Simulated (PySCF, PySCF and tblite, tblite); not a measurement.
# C5H9BO3: conformers and averaged spectra, part 2 of 4

PySCF and tblite. Atoms count from 0. Earlier steps stand in the parts before.

## Step 6: Shieldings, conformer 3: PBE0/pcSseg-1

What the job is given:

```
{"job": {"xc": "PBE0", "basis": "pcSseg-1", "kind": "nmr", "pop": false}, "charge": 0, "multiplicity": 1}
C      2.458477    -0.190370    -0.681005
C      1.221272     0.664589    -0.433249
B      0.366460     0.161771     0.882613
O     -0.146946    -1.188854     0.655400
C     -1.208157    -1.531054    -0.008105
C     -2.293244    -0.813943    -0.371790
O     -2.574675     0.518868    -0.138853
C     -1.832019     1.367669     0.489653
O     -0.715805     1.235372     1.027820
H      3.132989    -0.129509     0.168698
H      2.989050     0.145990    -1.571111
H      2.178135    -1.232123    -0.816380
H      0.576154     0.627270    -1.316894
H      1.521858     1.703927    -0.296337
H      0.966472     0.170245     1.901356
H     -1.231000    -2.583943    -0.284254
H     -3.106177    -1.267730    -0.911048
H     -2.311604     2.348145     0.540624
```

Output:

```text
coarse grid: 15360 points
cycle   1  E = -445.6498931503  dE =  1.676e+00  |g| = 9.402e-01  |ddm| = 3.753e+00
cycle   2  E = -445.1050083231  dE =  5.449e-01  |g| = 1.830e+00  |ddm| = 2.215e+00
cycle   3  E = -445.8245526218  dE = -7.195e-01  |g| = 2.709e-01  |ddm| = 1.717e+00
cycle   4  E = -445.8373327326  dE = -1.278e-02  |g| = 1.243e-01  |ddm| = 2.911e-01
cycle   5  E = -445.8399836211  dE = -2.651e-03  |g| = 3.952e-02  |ddm| = 9.799e-02
cycle   6  E = -445.8402977040  dE = -3.141e-04  |g| = 1.198e-02  |ddm| = 3.264e-02
cycle   7  E = -445.8403219858  dE = -2.428e-05  |g| = 4.403e-03  |ddm| = 8.992e-03
cycle   8  E = -445.8403255470  dE = -3.561e-06  |g| = 9.263e-04  |ddm| = 3.477e-03
final grid: 149224 points
cycle   9  E = -445.9212091233  dE = -4.674e-05  |g| = 1.336e-02  |ddm| = 2.743e-02
cycle  10  E = -445.9211761716  dE =  3.295e-05  |g| = 1.912e-02  |ddm| = 1.788e-02
cycle  11  E = -445.9212413789  dE = -6.521e-05  |g| = 1.857e-03  |ddm| = 1.104e-02
cycle  12  E = -445.9212420863  dE = -7.075e-07  |g| = 5.575e-04  |ddm| = 1.904e-03
cycle  13  E = -445.9212421438  dE = -5.747e-08  |g| = 2.055e-04  |ddm| = 5.199e-04
cycle  14  E = -445.9212421517  dE = -7.872e-09  |g| = 5.891e-05  |ddm| = 1.619e-04
cycle  15  E = -445.9212421524  dE = -7.394e-10  |g| = 1.609e-05  |ddm| = 5.475e-05
converged SCF energy = -445.9212421524

GIAO shielding tensors (ppm)
atom      isotropic    diamagn.    paramagn.     s11        s22        s33       span
  0 C      172.726     245.836     -73.110    163.233    168.506    186.438     23.205
  1 C      158.420     253.153     -94.733    140.778    160.863    173.620     32.843
  2 B       97.275     191.967     -94.692     87.340     97.963    106.522     19.182
  3 O      123.558     398.647    -275.088    -13.972     73.786    310.862    324.834
  4 C       38.680     249.183    -210.503    -54.923     59.755    111.207    166.130
  5 C       65.754     254.390    -188.636     -7.003     97.746    106.520    113.522
  6 O       66.646     393.835    -327.188   -101.603     55.018    246.523    348.126
  7 C       17.854     248.211    -230.358    -54.253     23.349     84.465    138.718
  8 O      -21.641     400.128    -421.769   -219.915   -101.918    256.911    476.826
  9 H       30.565      29.369       1.196     26.518     28.195     36.984     10.466
 10 H       30.597      28.653       1.945     25.748     28.024     38.020     12.271
 11 H       30.657      30.949      -0.292     25.531     30.801     35.639     10.108
 12 H       32.440      35.607      -3.167     28.383     33.192     35.745      7.362
 13 H       30.690      33.073      -2.383     25.779     31.066     35.227      9.447
 14 H       28.189      31.742      -3.552     25.294     27.769     31.505      6.212
 15 H       24.751      29.314      -4.563     21.080     25.143     28.028      6.948
 16 H       25.625      29.815      -4.190     22.258     26.172     28.444      6.187
 17 H       23.703      26.715      -3.012     18.709     24.704     27.695      8.986
```

It took 28 s on 1 thread of Intel Xeon Platinum 8488C, shared host; peak memory 0.98 GiB.

This run: HOMO -6.72 eV, LUMO -1.73 eV; dipole 4.02 D.

## Step 7: Couplings, conformer 1: B3LYP/6-31G*+pcJ-1

What the job is given:

```
{"job": {"xc": "B3LYP", "basis": {"default": "6-31G*", "H": "pcJ-1", "B": "pcJ-1"}, "nuclei": ["H", "F", "P", "Si", "B"], "kind": "j"}, "charge": 0, "multiplicity": 1}
C     -1.541965     0.073784     0.972539
C     -1.696018    -0.105853    -0.533067
B     -0.263395    -0.195253    -1.348479
O      0.524870    -1.329449    -0.869392
C      1.382729    -1.359594     0.103740
C      2.009622    -0.364562     0.768034
O      1.889377     1.001359     0.604068
C      1.135309     1.611247    -0.249681
O      0.369585     1.170201    -1.129536
H     -0.994298    -0.761518     1.407430
H     -2.516123     0.127149     1.456454
H     -1.007419     0.996455     1.205564
H     -2.281377     0.718686    -0.939308
H     -2.246868    -1.025025    -0.729038
H     -0.395243    -0.302165    -2.520804
H      1.661066    -2.368009     0.405515
H      2.716855    -0.576382     1.550496
H      1.244533     2.695248    -0.166195
```

Output:

```text
coarse grid: 15360 points
cycle   1  E = -446.3282666174  dE =  1.645e+00  |g| = 1.008e+00  |ddm| = 3.831e+00
cycle   2  E = -445.5750744235  dE =  7.532e-01  |g| = 2.063e+00  |ddm| = 2.664e+00
cycle   3  E = -446.5255050349  dE = -9.504e-01  |g| = 3.515e-01  |ddm| = 2.126e+00
cycle   4  E = -446.5496519555  dE = -2.415e-02  |g| = 1.430e-01  |ddm| = 4.148e-01
cycle   5  E = -446.5531895116  dE = -3.538e-03  |g| = 5.679e-02  |ddm| = 1.392e-01
cycle   6  E = -446.5538868253  dE = -6.973e-04  |g| = 1.555e-02  |ddm| = 5.420e-02
cycle   7  E = -446.5539317010  dE = -4.488e-05  |g| = 5.946e-03  |ddm| = 1.488e-02
cycle   8  E = -446.5539386428  dE = -6.942e-06  |g| = 1.310e-03  |ddm| = 5.213e-03
final grid: 149224 points
cycle   9  E = -446.4881116095  dE = -6.990e-05  |g| = 6.481e-03  |ddm| = 3.092e-02
cycle  10  E = -446.4881068835  dE =  4.726e-06  |g| = 7.801e-03  |ddm| = 1.226e-02
cycle  11  E = -446.4881215440  dE = -1.466e-05  |g| = 1.577e-03  |ddm| = 7.222e-03
cycle  12  E = -446.4881219570  dE = -4.130e-07  |g| = 5.983e-04  |ddm| = 1.488e-03
cycle  13  E = -446.4881220215  dE = -6.454e-08  |g| = 1.699e-04  |ddm| = 5.418e-04
cycle  14  E = -446.4881220280  dE = -6.474e-09  |g| = 5.151e-05  |ddm| = 1.916e-04
cycle  15  E = -446.4881220285  dE = -5.192e-10  |g| = 2.408e-05  |ddm| = 6.749e-05
converged SCF energy = -446.4881220285

Indirect spin-spin couplings (Hz)
  i      j    bonds     total        FC       PSO       DSO        SD
  2 B    9 H    3      1.986     1.996    -0.153     0.170    -0.027
  2 B   10 H    3      8.682     8.776     0.277    -0.385     0.014
  2 B   11 H    3      2.285     2.264    -0.132     0.165    -0.012
  2 B   12 H    2     -4.008    -4.040    -0.207     0.164     0.075
  2 B   13 H    2     -3.604    -3.701    -0.189     0.191     0.094
  2 B   14 H    1    131.717   131.116    -1.107     1.506     0.203
  2 B   15 H    3      6.881     7.105     0.385    -0.649     0.040
  2 B   16 H    4     -0.294    -0.084     0.276    -0.485    -0.001
  2 B   17 H    3      4.221     4.490     0.305    -0.621     0.046
  9 H   10 H    2    -13.963   -13.548     1.919    -2.333         -
  9 H   11 H    2    -12.164   -11.885     1.644    -1.923         -
  9 H   12 H    3     15.803    16.677     1.728    -2.602         -
  9 H   13 H    3      4.037     4.089     0.129    -0.181         -
  9 H   14 H    4     -0.546    -0.365     0.998    -1.179         -
  9 H   15 H    6      0.217     0.045    -0.431     0.603         -
  9 H   17 H    6     -0.421    -0.100     0.627    -0.948         -
 10 H   11 H    2    -14.196   -13.843     1.865    -2.219         -
 10 H   12 H    3      4.838     4.966     0.224    -0.351         -
 10 H   13 H    3      3.729     3.870     0.259    -0.400         -
 10 H   14 H    4     -1.851    -1.576     1.074    -1.349         -
 10 H   15 H    6     -0.298    -0.026     0.625    -0.897         -
 10 H   16 H    7     -0.363    -0.089     0.607    -0.881         -
 10 H   17 H    6     -0.883    -0.633     0.576    -0.826         -
 11 H   12 H    3      3.463     3.513     0.149    -0.199         -
 11 H   13 H    3     14.610    15.474     1.714    -2.579         -
 11 H   14 H    4     -0.590    -0.404     0.990    -1.176         -
 11 H   15 H    6     -0.292     0.005     0.559    -0.856         -
 11 H   17 H    6      0.170    -0.036    -0.507     0.713         -
 12 H   13 H    2    -13.992   -13.721     1.786    -2.057         -
 12 H   14 H    3      2.934     2.785     0.033     0.116         -
 12 H   15 H    5     -0.311     0.111     1.017    -1.440         -
 12 H   16 H    6     -0.540    -0.135     0.861    -1.265         -
 13 H   14 H    3      3.489     3.348     0.084     0.058         -
 13 H   15 H    5     -0.216    -0.033     0.395    -0.578         -
 13 H   16 H    6     -0.374    -0.018     0.731    -1.087         -
 13 H   17 H    5     -0.531    -0.108     1.014    -1.437         -
 14 H   15 H    4     -1.035    -0.635     1.170    -1.570         -
 14 H   16 H    5     -0.475    -0.007     1.049    -1.517         -
 14 H   17 H    4     -2.675    -2.274     1.128    -1.529         -
 15 H   16 H    3      4.605     4.615    -0.000    -0.010         -
 16 H   17 H    4      0.188     0.793     1.296    -1.902         -
```

Run time: 47 s. Hardware: 1 thread of Intel Xeon Platinum 8488C, shared host; peak memory 1 GiB.

This run: HOMO -6.21 eV, LUMO -1.65 eV; dipole 3.85 D.

## Step 8: Couplings, conformer 2: B3LYP/6-31G*+pcJ-1

What the job is given:

```
{"job": {"xc": "B3LYP", "basis": {"default": "6-31G*", "H": "pcJ-1", "B": "pcJ-1"}, "nuclei": ["H", "F", "P", "Si", "B"], "kind": "j"}, "charge": 0, "multiplicity": 1}
C     -2.452420     0.022881     0.679610
C     -1.214128    -0.731368     0.211016
B     -0.368994     0.039249    -0.975005
O      0.737228    -0.820889    -1.405119
C      1.892343    -0.966923    -0.831137
C      2.545699    -0.183355     0.053730
O      2.149223     1.016995     0.612547
C      1.039721     1.640982     0.395616
O      0.068951     1.353463    -0.329554
H     -3.132905     0.180127    -0.152768
H     -2.182026     0.996410     1.083044
H     -2.976038    -0.537798     1.453347
H     -1.513331    -1.708843    -0.168609
H     -0.553417    -0.908621     1.065726
H     -1.000758     0.342117    -1.927356
H      2.428655    -1.858954    -1.150147
H      3.522514    -0.448452     0.418775
H      1.000923     2.579295     0.954628
```

Output:

```text
coarse grid: 15360 points
cycle   1  E = -446.3283349460  dE =  1.632e+00  |g| = 1.009e+00  |ddm| = 3.826e+00
cycle   2  E = -445.5747592747  dE =  7.536e-01  |g| = 2.064e+00  |ddm| = 2.687e+00
cycle   3  E = -446.5261966705  dE = -9.514e-01  |g| = 3.512e-01  |ddm| = 2.137e+00
cycle   4  E = -446.5501834949  dE = -2.399e-02  |g| = 1.428e-01  |ddm| = 4.111e-01
cycle   5  E = -446.5536965037  dE = -3.513e-03  |g| = 5.706e-02  |ddm| = 1.395e-01
cycle   6  E = -446.5544050448  dE = -7.085e-04  |g| = 1.532e-02  |ddm| = 5.431e-02
cycle   7  E = -446.5544488222  dE = -4.378e-05  |g| = 6.072e-03  |ddm| = 1.489e-02
cycle   8  E = -446.5544559617  dE = -7.139e-06  |g| = 1.394e-03  |ddm| = 5.275e-03
final grid: 149224 points
cycle   9  E = -446.4888205415  dE = -6.691e-05  |g| = 6.786e-03  |ddm| = 2.920e-02
cycle  10  E = -446.4888139160  dE =  6.625e-06  |g| = 8.684e-03  |ddm| = 1.253e-02
cycle  11  E = -446.4888310381  dE = -1.712e-05  |g| = 2.051e-03  |ddm| = 7.504e-03
cycle  12  E = -446.4888317893  dE = -7.512e-07  |g| = 5.067e-04  |ddm| = 1.738e-03
cycle  13  E = -446.4888318351  dE = -4.585e-08  |g| = 1.965e-04  |ddm| = 5.281e-04
cycle  14  E = -446.4888318439  dE = -8.782e-09  |g| = 5.913e-05  |ddm| = 2.153e-04
cycle  15  E = -446.4888318447  dE = -7.370e-10  |g| = 2.123e-05  |ddm| = 7.178e-05
converged SCF energy = -446.4888318447

Indirect spin-spin couplings (Hz)
  i      j    bonds     total        FC       PSO       DSO        SD
  2 B    9 H    3      2.893     2.870    -0.209     0.242    -0.010
  2 B   10 H    3      2.005     1.976    -0.138     0.170    -0.003
  2 B   11 H    3     11.196    11.282     0.263    -0.365     0.016
  2 B   12 H    2     -3.782    -3.858    -0.199     0.183     0.092
  2 B   13 H    2     -6.271    -6.350    -0.178     0.181     0.076
  2 B   14 H    1    134.470   133.874    -1.137     1.514     0.219
  2 B   15 H    3      6.647     6.876     0.381    -0.646     0.036
  2 B   16 H    4     -0.312    -0.103     0.277    -0.482    -0.004
  2 B   17 H    3      3.849     4.112     0.310    -0.618     0.045
  9 H   10 H    2    -13.723   -13.260     1.981    -2.443         -
  9 H   11 H    2    -13.343   -12.804     2.146    -2.684         -
  9 H   12 H    3      3.795     3.907     0.289    -0.401         -
  9 H   13 H    3     14.848    15.731     1.768    -2.652         -
  9 H   14 H    4      0.191    -0.136    -0.877     1.203         -
  9 H   15 H    6     -0.251     0.002     0.655    -0.908         -
  9 H   16 H    7     -0.319    -0.015     0.675    -0.980         -
  9 H   17 H    6     -0.286    -0.072     0.490    -0.704         -
 10 H   11 H    2    -12.699   -12.211     2.074    -2.563         -
 10 H   12 H    3     15.718    16.616     1.799    -2.697         -
 10 H   13 H    3      3.893     3.949     0.156    -0.212         -
 10 H   14 H    4     -0.169    -0.162     0.191    -0.198         -
 10 H   15 H    6     -0.307    -0.008     0.699    -0.998         -
 10 H   16 H    7     -0.261     0.001     0.520    -0.782         -
 10 H   17 H    6      0.168    -0.020    -0.499     0.688         -
 11 H   12 H    3      4.545     4.673     0.273    -0.401         -
 11 H   13 H    3      4.017     4.112     0.164    -0.259         -
 11 H   14 H    4     -0.720    -0.398     0.896    -1.218         -
 11 H   15 H    6     -0.272    -0.044     0.564    -0.791         -
 11 H   16 H    7     -0.270    -0.036     0.510    -0.744         -
 11 H   17 H    6     -0.508    -0.315     0.449    -0.642         -
 12 H   13 H    2    -13.350   -13.189     1.583    -1.744         -
 12 H   14 H    3      2.390     2.283     0.248    -0.141         -
 12 H   16 H    6     -0.315    -0.006     0.617    -0.926         -
 12 H   17 H    5     -0.204     0.221     1.001    -1.425         -
 13 H   14 H    3      4.890     5.213     1.540    -1.864         -
 13 H   16 H    6     -0.166    -0.024     0.155    -0.296         -
 14 H   15 H    4     -0.896    -0.497     1.185    -1.584         -
 14 H   16 H    5     -0.456     0.011     1.062    -1.528         -
 14 H   17 H    4     -2.069    -1.672     1.126    -1.524         -
 15 H   16 H    3      4.542     4.568     0.026    -0.053         -
 16 H   17 H    4      0.157     0.764     1.301    -1.909         -
```

Wall time 47 s (1 thread of Intel Xeon Platinum 8488C, shared host); peak memory 1 GiB.

In short: HOMO -6.24 eV, LUMO -1.71 eV; dipole 4.05 D.

## Step 9: Couplings, conformer 3: B3LYP/6-31G*+pcJ-1

What the job is given:

```
{"job": {"xc": "B3LYP", "basis": {"default": "6-31G*", "H": "pcJ-1", "B": "pcJ-1"}, "nuclei": ["H", "F", "P", "Si", "B"], "kind": "j"}, "charge": 0, "multiplicity": 1}
C      2.458477    -0.190370    -0.681005
C      1.221272     0.664589    -0.433249
B      0.366460     0.161771     0.882613
O     -0.146946    -1.188854     0.655400
C     -1.208157    -1.531054    -0.008105
C     -2.293244    -0.813943    -0.371790
O     -2.574675     0.518868    -0.138853
C     -1.832019     1.367669     0.489653
O     -0.715805     1.235372     1.027820
H      3.132989    -0.129509     0.168698
H      2.989050     0.145990    -1.571111
H      2.178135    -1.232123    -0.816380
H      0.576154     0.627270    -1.316894
H      1.521858     1.703927    -0.296337
H      0.966472     0.170245     1.901356
H     -1.231000    -2.583943    -0.284254
H     -3.106177    -1.267730    -0.911048
H     -2.311604     2.348145     0.540624
```

Output:

```text
coarse grid: 15360 points
cycle   1  E = -446.3278693295  dE =  1.633e+00  |g| = 1.010e+00  |ddm| = 3.828e+00
cycle   2  E = -445.5634774214  dE =  7.644e-01  |g| = 2.076e+00  |ddm| = 2.691e+00
cycle   3  E = -446.5268856105  dE = -9.634e-01  |g| = 3.481e-01  |ddm| = 2.138e+00
cycle   4  E = -446.5502623547  dE = -2.338e-02  |g| = 1.439e-01  |ddm| = 4.070e-01
cycle   5  E = -446.5538146572  dE = -3.552e-03  |g| = 5.755e-02  |ddm| = 1.399e-01
cycle   6  E = -446.5545296194  dE = -7.150e-04  |g| = 1.571e-02  |ddm| = 5.395e-02
cycle   7  E = -446.5545739325  dE = -4.431e-05  |g| = 6.226e-03  |ddm| = 1.488e-02
cycle   8  E = -446.5545815195  dE = -7.587e-06  |g| = 1.324e-03  |ddm| = 5.397e-03
final grid: 149224 points
cycle   9  E = -446.4891754368  dE = -6.870e-05  |g| = 6.672e-03  |ddm| = 2.942e-02
cycle  10  E = -446.4891692667  dE =  6.170e-06  |g| = 8.443e-03  |ddm| = 1.233e-02
cycle  11  E = -446.4891854561  dE = -1.619e-05  |g| = 2.012e-03  |ddm| = 7.529e-03
cycle  12  E = -446.4891862177  dE = -7.616e-07  |g| = 4.702e-04  |ddm| = 1.775e-03
cycle  13  E = -446.4891862537  dE = -3.595e-08  |g| = 1.996e-04  |ddm| = 4.632e-04
cycle  14  E = -446.4891862622  dE = -8.576e-09  |g| = 6.174e-05  |ddm| = 2.126e-04
cycle  15  E = -446.4891862630  dE = -7.734e-10  |g| = 2.297e-05  |ddm| = 7.212e-05
converged SCF energy = -446.4891862630

Indirect spin-spin couplings (Hz)
  i      j    bonds     total        FC       PSO       DSO        SD
  2 B    9 H    3      2.777     2.735    -0.199     0.248    -0.007
  2 B   10 H    3     11.344    11.427     0.269    -0.366     0.013
  2 B   11 H    3      2.146     2.087    -0.161     0.216     0.004
  2 B   12 H    2     -6.267    -6.352    -0.174     0.181     0.078
  2 B   13 H    2     -4.178    -4.207    -0.205     0.152     0.083
  2 B   14 H    1    134.357   133.761    -1.139     1.517     0.219
  2 B   15 H    3      6.652     6.880     0.382    -0.646     0.036
  2 B   16 H    4     -0.313    -0.103     0.276    -0.482    -0.004
  2 B   17 H    3      3.819     4.083     0.308    -0.618     0.045
  9 H   10 H    2    -13.255   -12.711     2.158    -2.701         -
  9 H   11 H    2    -13.931   -13.447     1.996    -2.481         -
  9 H   12 H    3     14.578    15.461     1.769    -2.653         -
  9 H   13 H    3      3.904     4.003     0.269    -0.368         -
  9 H   14 H    4      0.198    -0.120    -0.848     1.166         -
  9 H   15 H    6     -0.215     0.003     0.520    -0.738         -
  9 H   16 H    7     -0.307    -0.007     0.654    -0.955         -
  9 H   17 H    6     -0.309    -0.064     0.640    -0.885         -
 10 H   11 H    2    -12.757   -12.242     2.095    -2.610         -
 10 H   12 H    3      4.188     4.273     0.145    -0.230         -
 10 H   13 H    3      4.508     4.649     0.297    -0.438         -
 10 H   14 H    4     -0.752    -0.429     0.908    -1.231         -
 10 H   15 H    6     -0.281    -0.085     0.462    -0.658         -
 10 H   16 H    7     -0.210     0.013     0.475    -0.698         -
 10 H   17 H    6     -0.607    -0.386     0.551    -0.772         -
 11 H   12 H    3      3.685     3.749     0.169    -0.232         -
 11 H   13 H    3     15.632    16.529     1.804    -2.701         -
 11 H   14 H    4     -0.161    -0.161     0.208    -0.208         -
 11 H   16 H    7     -0.169     0.004     0.303    -0.477         -
 11 H   17 H    6     -0.315    -0.016     0.708    -1.007         -
 12 H   13 H    2    -12.874   -12.716     1.597    -1.756         -
 12 H   14 H    3      4.870     5.193     1.543    -1.867         -
 13 H   14 H    3      2.306     2.191     0.191    -0.076         -
 13 H   15 H    5     -0.331     0.088     0.992    -1.411         -
 13 H   16 H    6     -0.393    -0.022     0.773    -1.144         -
 14 H   15 H    4     -0.886    -0.487     1.185    -1.584         -
 14 H   16 H    5     -0.454     0.013     1.062    -1.528         -
 14 H   17 H    4     -2.132    -1.735     1.126    -1.523         -
 15 H   16 H    3      4.565     4.587     0.014    -0.037         -
```

Run time: 48 s. Hardware: 1 thread of Intel Xeon Platinum 8488C, shared host; peak memory 1.1 GiB.

In short: HOMO -6.27 eV, LUMO -1.68 eV; dipole 4.17 D.

(Continued in part 3 of 4.)
